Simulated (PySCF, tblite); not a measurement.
**C5H12AsBO: geometry, infrared bands and NMR shifts**

Aim: predict the infrared bands and NMR shifts of C5H12AsBO (`C=C[C@@H](CC)B(O)[AsH2]`).

The runs use tblite 0.8.0 and PySCF 2.14.0, with density-fitted response routines of our own; the level of theory stands in each step. All values are computed, except where a source is named. Atoms are numbered from 0 throughout.

## (1) The molecule as given

20 atoms, charge 0, multiplicity 1; geometry from: force field or distance geometry start.

Bonds of the start (Å): C0–C1 1.31, C1–C2 1.51, C2–C3 1.50, C3–C4 1.50, C2–B5 1.58, B5–O6 1.48, B5–As7 2.07, C0–H8 1.10, C0–H9 1.10, C1–H10 1.08, C2–H11 1.12, C3–H12 1.08, C3–H13 1.13, C4–H14 1.13, C4–H15 1.09, C4–H16 1.11, O6–H17 1.00, As7–H18 1.54, As7–H19 1.58.

## (2) Optimising the geometry with GFN2-xTB

What the job is given:

```
{"job": {"kind": "relax", "xc": "GFN2-xTB", "basis": "xTB"}, "charge": 0, "multiplicity": 1}
C     -1.079300     2.590000     0.424800
C     -0.682700     1.649800    -0.394400
C     -0.185200     0.302400     0.066500
C     -1.247000    -0.661300    -0.383000
C     -1.011600    -2.099800    -0.041600
B      1.216700     0.063700    -0.615200
O      1.920800     1.287900    -1.049400
As     2.513400    -1.314900     0.219000
H     -1.412600     3.529700    -0.045800
H     -1.114400     2.477800     1.520500
H     -0.680300     1.812500    -1.463900
H     -0.030700     0.291000     1.173500
H     -1.462000    -0.504200    -1.425100
H     -2.172900    -0.364100     0.185300
H     -0.918500    -2.645000    -1.025000
H     -0.175600    -2.306100     0.631600
H     -1.923400    -2.501000     0.444300
H      2.012900     1.814900    -0.207700
H      3.959300    -0.793000     0.241400
H      2.468100    -2.619800    -0.668400
```

The run is started by

```console
$ OMP_NUM_THREADS=1 python probes_run.py task.json out
```

The driver reads the jobs from task.json and runs them one after another.

Log:

```text
step      E/eV     max force
  0    -664.22319    3.007
  1    -664.62429    1.771
  2    -664.82047    1.213
  3    -664.96317    1.680
  4    -665.25406    1.095
  5    -665.38333    1.159
  6    -665.51282    1.376
  7    -665.62705    1.435
  8    -665.72454    1.116
  9    -665.82001    0.966
 10    -665.89760    0.887
 11    -665.83756    2.863
 12    -665.97431    0.477
 13    -665.99689    0.335
 14    -666.02533    0.354
 15    -666.03426    0.297
 16    -666.04863    0.231
 17    -666.05541    0.251
 18    -666.06470    0.264
 19    -666.07301    0.241
 20    -666.08319    0.312
 21    -666.09463    0.379
 22    -666.10745    0.358
 23    -666.11949    0.248
 24    -666.12841    0.198
 25    -666.13394    0.152
 26    -666.13858    0.217
 27    -666.14381    0.217
 28    -666.14923    0.173
 29    -666.15462    0.184
 30    -666.16007    0.156
 31    -666.16653    0.254
 32    -666.17406    0.235
 33    -666.18203    0.243
 34    -666.18791    0.158
 35    -666.19231    0.156
 36    -666.19617    0.129
 37    -666.19961    0.132
 38    -666.20199    0.127
 39    -666.20384    0.125
 40    -666.20623    0.123
 41    -666.20951    0.142
 42    -666.21357    0.189
 43    -666.21826    0.199
 44    -666.22253    0.142
 45    -666.22608    0.146
 46    -666.22939    0.161
 47    -666.23289    0.176
 48    -666.23654    0.209
 49    -666.23820    0.300
 50    -666.24300    0.151
 51    -666.24631    0.118
 52    -666.25135    0.136
 53    -666.25512    0.163
 54    -666.25901    0.145
 55    -666.26238    0.112
 56    -666.26451    0.112
 57    -666.26702    0.109
 58    -666.26941    0.108
 59    -666.27133    0.103
 60    -666.27270    0.104
 61    -666.27408    0.091
 62    -666.27570    0.093
 63    -666.27733    0.091
 64    -666.27876    0.074
 65    -666.27996    0.072
 66    -666.28127    0.085
 67    -666.28290    0.100
 68    -666.28471    0.104
 69    -666.28603    0.123
 70    -666.28718    0.128
 71    -666.28842    0.080
 72    -666.28960    0.059
 73    -666.29073    0.073
 74    -666.29215    0.088
 75    -666.29347    0.084
 76    -666.29474    0.062
 77    -666.29580    0.062
 78    -666.29672    0.057
 79    -666.29785    0.067
 80    -666.29949    0.107
 81    -666.30132    0.111
 82    -666.30291    0.092
 83    -666.30398    0.156
 84    -666.30556    0.099
 85    -666.30763    0.097
 86    -666.30990    0.075
 87    -666.31106    0.073
 88    -666.31186    0.085
 89    -666.31278    0.073
 90    -666.31381    0.105
 91    -666.31498    0.087
 92    -666.31591    0.066
 93    -666.31670    0.052
 94    -666.31742    0.055
 95    -666.31835    0.065
 96    -666.31926    0.075
 97    -666.32043    0.087
 98    -666.32170    0.103
 99    -666.32355    0.085
100    -666.32552    0.105
101    -666.32819    0.130
102    -666.32994    0.114
103    -666.33319    0.113
104    -666.33494    0.112
105    -666.33586    0.134
106    -666.33818    0.109
107    -666.34014    0.097
108    -666.34282    0.125
109    -666.34596    0.162
110    -666.34784    0.184
111    -666.34963    0.105
112    -666.35173    0.133
113    -666.35334    0.162
114    -666.35514    0.105
115    -666.35609    0.080
116    -666.35718    0.068
117    -666.35786    0.068
118    -666.35849    0.051
119    -666.35901    0.052
120    -666.35985    0.051
121    -666.36067    0.064
122    -666.36159    0.075
123    -666.36254    0.073
124    -666.36385    0.079
125    -666.36561    0.088
126    -666.36757    0.097
127    -666.36920    0.090
128    -666.37034    0.081
129    -666.37136    0.077
130    -666.37268    0.076
131    -666.37434    0.070
132    -666.37594    0.100
133    -666.37719    0.075
134    -666.37800    0.060
135    -666.37852    0.046
136    -666.37886    0.050
137    -666.37917    0.037
138    -666.37946    0.046
139    -666.37984    0.049
140    -666.38026    0.048
141    -666.38074    0.052
142    -666.38133    0.045
143    -666.38206    0.070
144    -666.38285    0.068
145    -666.38356    0.052
146    -666.38411    0.051
147    -666.38458    0.050
148    -666.38507    0.051
149    -666.38559    0.045
150    -666.38614    0.042
151    -666.38675    0.049
152    -666.38748    0.059
153    -666.38829    0.066
154    -666.38908    0.063
155    -666.38973    0.057
156    -666.39036    0.055
157    -666.39099    0.048
158    -666.39159    0.068
159    -666.39210    0.054
160    -666.39260    0.043
161    -666.39307    0.040
162    -666.39346    0.042
163    -666.39378    0.032
164    -666.39405    0.035
165    -666.39430    0.032
166    -666.39450    0.030
167    -666.39463    0.020
168    -666.39475    0.022
169    -666.39490    0.024
170    -666.39509    0.027
171    -666.39528    0.026
172    -666.39551    0.026
173    -666.39578    0.039
174    -666.39608    0.039
175    -666.39636    0.040
176    -666.39666    0.039
177    -666.39701    0.038
178    -666.39741    0.040
179    -666.39776    0.038
180    -666.39799    0.036
181    -666.39816    0.025
182    -666.39830    0.022
183    -666.39840    0.019
184    -666.39844    0.018
185    -666.39847    0.012
186    -666.39849    0.012
187    -666.39852    0.011
188    -666.39854    0.011
189    -666.39856    0.010
```

Hardware: 1 thread of Intel Xeon Platinum 8488C, shared host.

Relaxation path: (not every step is listed)

```
step  energy from step 0 (eV)  largest force (eV/Å)
   0                   0.0000                3.0069
   1                  -0.4011                1.7707
   2                  -0.5973                1.2134
   3                  -0.7400                1.6802
   4                  -1.0309                1.0955
   5                  -1.1601                1.1587
   6                  -1.2896                1.3761
   7                  -1.4039                1.4348
   8                  -1.5014                1.1163
  25                  -1.9108                0.1520
  42                  -1.9904                0.1891
  59                  -2.0481                0.1030
  76                  -2.0716                0.0619
  93                  -2.0935                0.0522
 110                  -2.1246                0.1839
 127                  -2.1460                0.0899
 144                  -2.1597                0.0684
 161                  -2.1699                0.0396
 178                  -2.1742                0.0399
 184                  -2.1753                0.0180
 185                  -2.1753                0.0121
 186                  -2.1753                0.0117
 187                  -2.1753                0.0107
 188                  -2.1753                0.0108
 189                  -2.1754                0.0101
```

Distances of close pairs at the start and the end, largest changes first:

```
   bond  before (Å)  after (Å)  change (Å)
  B5–O6       1.477      1.333      -0.144
As7–H19       1.579      1.504      -0.074
  C2–B5       1.577      1.621      +0.044
As7–H18       1.537      1.497      -0.040
 B5–As7       2.068      2.031      -0.037
 C4–H14       1.128      1.093      -0.035
  C2–C3       1.503      1.536      +0.033
 C3–H13       1.126      1.094      -0.033
```

The end geometry stands in the next job.

## (3) Infrared spectrum with GFN2-xTB

What the job is given:

```
{"job": {"kind": "ir", "xc": "GFN2-xTB", "basis": "xTB"}, "charge": 0, "multiplicity": 1}
C     -0.707325     2.719788     0.226486
C     -0.702523     1.576185    -0.442565
C     -0.286007     0.259644     0.129508
C     -1.069153    -0.897740    -0.508226
C     -1.033213    -2.160403     0.342144
B      1.328572     0.168606     0.011859
O      2.056624     1.262347     0.237185
As     2.426427    -1.503396    -0.342774
H     -0.960548     3.656261    -0.241680
H     -0.498974     2.762214     1.285379
H     -0.931095     1.571098    -1.501195
H     -0.508324     0.270676     1.205815
H     -0.655221    -1.113285    -1.498960
H     -2.111872    -0.596675    -0.644148
H     -0.003687    -2.486251     0.509738
H     -1.499648    -1.981910     1.309103
H     -1.570003    -2.966959    -0.152111
H      1.581604     2.084399     0.415282
H      3.447270    -0.759340    -1.145849
H      1.691947    -1.854581    -1.607725
```

Log:

```text
mode    cm-1     km/mol
  1      32.8      1.18
  2      96.6      0.89
  3     113.1      0.16
  4     138.5      0.05
  5     161.4      0.26
  6     192.2      0.65
  7     207.9      0.31
  8     222.3      0.35
  9     269.7      4.55
 10     285.8      3.01
 11     376.1      4.88
 12     406.6      2.18
 13     483.9      1.74
 14     495.5     11.76
 15     647.9     21.58
 16     681.6     23.32
 17     706.6     24.24
 18     728.9    146.19
 19     800.6     30.80
 20     851.2     27.09
 21     879.1     16.59
 22     930.5     27.29
 23     983.6      3.99
 24    1014.6    171.82
 25    1024.0     15.59
 26    1035.3     55.29
 27    1070.5     67.86
 28    1080.1     95.45
 29    1133.0     22.99
 30    1153.9     39.79
 31    1188.7      5.00
 32    1241.7      7.73
 33    1264.1    146.96
 34    1279.0      6.97
 35    1302.9      9.52
 36    1346.4      2.20
 37    1408.8      4.33
 38    1422.4     12.83
 39    1483.7      1.32
 40    1492.2      1.95
 41    1497.3      1.74
 42    1690.5     48.91
 43    1892.5    697.85
 44    1944.4    717.94
 45    2886.1     35.04
 46    2931.7     53.31
 47    2954.8      9.51
 48    2967.7    102.23
 49    3025.2     36.54
 50    3035.0     31.67
 51    3048.3     32.85
 52    3077.0     43.16
 53    3114.1     57.76
 54    3411.1     27.98
```

Hardware: 1 thread of Intel Xeon Platinum 8488C, shared host.

Which atoms move in the most intense modes:

```
cm⁻¹  km/mol                                atoms
 729   146.2                             H17 71 %
1015   171.8                   H19 49 %, H18 46 %
1070    67.9           H17 25 %, C3 14 %, C4 11 %
1080    95.5  H17 26 %, C3 20 %, C4 15 %, B5 12 %
1264   147.0                     B5 60 %, O6 29 %
1892   697.9                             H19 99 %
1944   717.9                             H18 99 %
2968   102.2                   H14 73 %, H13 19 %
```

## (4) Nuclear shieldings: PBE0/pcSseg-1

Settings changed since step 3:

```diff
@@ -1,2 +1,2 @@
-{"job": {"kind": "ir", "xc": "GFN2-xTB", "basis": "xTB"}, "charge": 0, "multiplicity": 1}
+{"job": {"kind": "nmr", "xc": "PBE0", "basis": "pcSseg-1"}, "charge": 0, "multiplicity": 1}
 C     -0.707325     2.719788     0.226486
```

Level: GIAO PBE0/pcSseg-1 NMR shielding, non-relativistic, gas phase.

Log:

```text
coarse grid: 73256 points
cycle   1  E = -2532.7184045719  dE = -7.560e-05  |g| = 9.598e-01  |ddm| = 3.991e+00
cycle   2  E = -2532.6263278602  dE =  9.208e-02  |g| = 1.103e+00  |ddm| = 1.360e+00
cycle   3  E = -2532.8217521927  dE = -1.954e-01  |g| = 2.428e-01  |ddm| = 9.807e-01
cycle   4  E = -2532.8317859070  dE = -1.003e-02  |g| = 5.617e-02  |ddm| = 1.932e-01
cycle   5  E = -2532.8323662086  dE = -5.803e-04  |g| = 1.569e-02  |ddm| = 6.323e-02
cycle   6  E = -2532.8324266373  dE = -6.043e-05  |g| = 5.664e-03  |ddm| = 2.119e-02
cycle   7  E = -2532.8324345672  dE = -7.930e-06  |g| = 1.343e-03  |ddm| = 5.518e-03
final grid: 156000 points
cycle   8  E = -2532.8325150134  dE =  4.848e-07  |g| = 2.073e-03  |ddm| = 3.768e-03
cycle   9  E = -2532.8325131233  dE =  1.890e-06  |g| = 3.436e-03  |ddm| = 4.269e-03
cycle  10  E = -2532.8325160909  dE = -2.968e-06  |g| = 2.439e-04  |ddm| = 2.696e-03
cycle  11  E = -2532.8325161071  dE = -1.622e-08  |g| = 3.866e-05  |ddm| = 2.844e-04
cycle  12  E = -2532.8325161074  dE = -2.242e-10  |g| = 1.055e-05  |ddm| = 3.687e-05
converged SCF energy = -2532.8325161074

GIAO shielding tensors (ppm)
atom      isotropic    diamagn.    paramagn.     s11        s22        s33       span
  0 C       71.574     256.169    -184.594    -33.821     89.298    159.247    193.068
  1 C       33.008     258.025    -225.018    -87.938     33.944    153.017    240.955
  2 C      137.048     255.285    -118.237    125.347    130.973    154.823     29.476
  3 C      158.443     247.611     -89.168    146.362    159.358    169.609     23.247
  4 C      169.354     247.473     -78.119    158.613    165.351    184.097     25.485
  5 B       41.818     191.424    -149.606    -11.513     38.010     98.957    110.470
  6 O      117.812     384.522    -266.711    -27.436     63.123    317.748    345.184
  7 As    1907.619    2879.422    -971.803   1779.284   1914.960   2028.612    249.328
  8 H       26.415      29.543      -3.128     23.383     25.213     30.648      7.266
  9 H       26.701      33.135      -6.434     22.567     25.771     31.765      9.198
 10 H       25.761      33.074      -7.313     22.825     24.932     29.526      6.701
 11 H       30.430      35.725      -5.294     26.024     31.785     33.482      7.457
 12 H       29.870      33.190      -3.320     27.205     28.798     33.606      6.401
 13 H       30.043      31.934      -1.891     24.519     29.510     36.099     11.580
 14 H       30.283      31.025      -0.743     23.682     30.861     36.306     12.624
 15 H       30.829      30.367       0.462     26.774     28.416     37.298     10.525
 16 H       30.431      28.458       1.973     26.221     27.031     38.041     11.820
 17 H       24.374      32.898      -8.525     18.362     23.624     31.135     12.773
 18 H       29.467      29.857      -0.390     21.815     24.276     42.309     20.493
 19 H       29.349      31.023      -1.674     21.185     26.918     39.945     18.760
```

Run time: 56 s. Hardware: 1 thread of Intel Xeon Platinum 8488C, shared host; peak memory 0.94 GiB.

The references, computed at this level on geometries of the same kind, shield at (ppm): ¹H TMS 31.72, ¹³C TMS 186.9, ¹⁷O H2O 336.1, ¹¹B BF3·OEt2 100.1, ⁷⁵As AsH3 1989. Their shielding less the atom's gives the shift. The references are single molecules in the gas phase, so shifts against H2O, NH3, PH3, H3PO4 or CFCl3 are not on the usual liquid scales and can be off by tens of ppm. Shifts against hydride references such as AlH4− lie on their own scale. Atoms listed in one row are averaged.

```
        atoms                                environment  σ (ppm)  δ (ppm)
           C1                                  alkene CH     33.0    153.9
           C0                       terminal =CH2 carbon     71.6    115.4
           C2                 allylic sp3 CH bonded to B    137.0     49.9
           C3                                    sp3 CH2    158.4     28.5
           C4                              methyl carbon    169.4     17.6
          H17          hydrogen on an oxygen bonded to B    24.37     7.34
          H10                   hydrogen on an alkene CH    25.76     5.96
           H8         hydrogen on a terminal =CH2 carbon    26.41     5.30
           H9         hydrogen on a terminal =CH2 carbon    26.70     5.02
     H18, H19         hydrogen on an arsenic bonded to B    29.41     2.31
          H12                     hydrogen on an sp3 CH2    29.87     1.85
          H13                     hydrogen on an sp3 CH2    30.04     1.67
          H11  hydrogen on an allylic sp3 CH bonded to B    30.43     1.29
H14, H15, H16                hydrogen on a methyl carbon    30.51     1.20
           B5                   boron bonded to C, As, O     41.8     58.2
           O6                      oxygen bonded to B, H    117.8    218.3
          As7                   arsenic bonded to B, 2 H     1908       81
```

The run also stored atomic charges by several schemes (e):

```
atoms  Mulliken    IAO  Hirshfeld  ESP fit
   C0     -0.19  -0.36      -0.11    -0.47
   C1     -0.19  -0.10      -0.03    -0.15
   C2     -0.45  -0.27      -0.10    -0.12
   C3     -0.23  -0.24      -0.07     0.03
   C4     -0.27  -0.41      -0.12    -0.14
   B5      0.54   0.22       0.16     0.38
   O6     -0.36  -0.49      -0.24    -0.53
  As7     -0.31   0.07       0.04    -0.25
```

Mayer bond orders: C0–C1 1.94, C1–C2 1.03, C2–C3 1.01, C3–C4 1.07, C2–B5 0.86, B5–O6 1.37, B5–As7 0.96.

The fields below are evaluated on a grid from the run's orbitals.

Frontier orbitals at PBE0/pcSseg-1, with the share of their density that lies nearest to each atom:

```
orbital  energy (eV)                    lies on
   HOMO        -7.04  As7 46 %; B5 15 %; C2 7 %
   LUMO        -0.49  B5 29 %; C1 15 %; C0 11 %
```

ELF in a plane through or near 6 of the atoms.

Ten even steps from ' ' (0.00) to '@' (1.00):
```
                                                        
                                                        
                            ::----..                    
                          ..%%@@%%++::..                
                  ..::::    %%@@@@##****==::            
                  ==####--  --++::::::####==..          
                ::**%%%%##--##--++----####++..          
                **%%##%%%%..**@@--..--**++::            
            ..    ::....--::==++--....                  
          ..--++++--..::##@@%%::    ::++--              
        --++**--::##==##--%%****--==##%%++..            
      ..++####--..##++****++%%**##%%::**##++::          
        ..----==****==::..  ::--++++==@@@@@@@@..        
            ..--++++--      ::::  ..--%%@@@@##          
                                        ....            
                                                        
                                                        
                                                        
                                                        
                                                        
```
The map spans 12.5 Å across and 12.3 Å up, centred on the molecule. Atoms in the plane (x, y in Å): C0 (-2.7, -0.7), C2 (-0.3, -0.3), C4 (2.1, -1.2), B5 (-0.2, 1.3), As7 (1.6, 2.4), H16 (2.9, -1.6).

log10 of the density (e/Å³) in the same plane.

Ten even steps from '0' (-4.0) to '9' (2.1):
```
0000000000000000000000000000
0000000000000001110000000000
0000000000001123332210000000
0000000000112344443322100000
0000000013333355655433210000
0000000134555456676543210000
0000001346776566897543310000
0000012356676666666543210000
0001233445556765544433210000
0002344555556665444443210000
0013456676667966566654320000
0013456676666666667665321000
0002345555544455666665421000
0001233444333344455554321000
0000011222221233333332210000
0000000000000111111111000000
0000000000000000000000000000
0000000000000000000000000000
0000000000000000000000000000
0000000000000000000000000000
```
The map spans 12.5 Å across and 12.3 Å up, centred on the molecule. Atoms in the plane (x, y in Å): C0 (-2.7, -0.7), C2 (-0.3, -0.3), C4 (2.1, -1.2), B5 (-0.2, 1.3), As7 (1.6, 2.4), H16 (2.9, -1.6).

On the surface of density 0.002 e/bohr³ the electrostatic potential runs from -1.11 V near O6 to 1.58 V near H17.

## (5) What came out

| quantity | value |
| --- | --- |
| strongest single infrared mode (GFN2-xTB) | 1944 cm⁻¹, 718 km/mol |
| zero-point energy (GFN2-xTB) | 98.8 kcal/mol |
| ¹³C shifts against TMS (PBE0/pcSseg-1) | 153.9, 115.4, 49.9, 28.5, 17.6 ppm |
| ¹H shifts against TMS (PBE0/pcSseg-1, means over atoms taken as alike) | 7.34, 5.96, 5.30, 5.02, 2.31, 1.85, 1.67, 1.29, 1.20 ppm |
| ¹¹B shifts against BF3·OEt2 (PBE0/pcSseg-1) | 58.2 ppm |
| ¹⁷O shifts against H2O (PBE0/pcSseg-1) | 218.3 ppm |
| ⁷⁵As shifts against AsH3 (PBE0/pcSseg-1) | 81 ppm |
| surface potential, least and greatest | -1.11 V and 1.58 V |

Relaxing lowered the energy by 2.175 eV in 189 steps; the close pair that moved most is B5–O6, from 1.477 to 1.333 Å. All 54 modes are real, so the xTB geometry is a minimum. The strongest single mode, at 1944 cm⁻¹, moves mainly H18. Unscaled tight-binding wavenumbers are off by several per cent, some by more. Its intensities can rank the bands wrongly. C1 (alkene CH) lies farthest downfield among carbon, at 153.9 ppm; an sp2 carbon of a C=C bond. At PBE0/pcSseg-1: The largest span, 345 ppm, is at O6, where the paramagnetic term is -267 ppm. By nearest atom (PBE0/pcSseg-1), the HOMO sits on As7 46 %; B5 15 % and the LUMO on B5 29 %; C1 15 %. Spin-orbit coupling is left out, which matters for shieldings and couplings at and beside the heavy atoms.
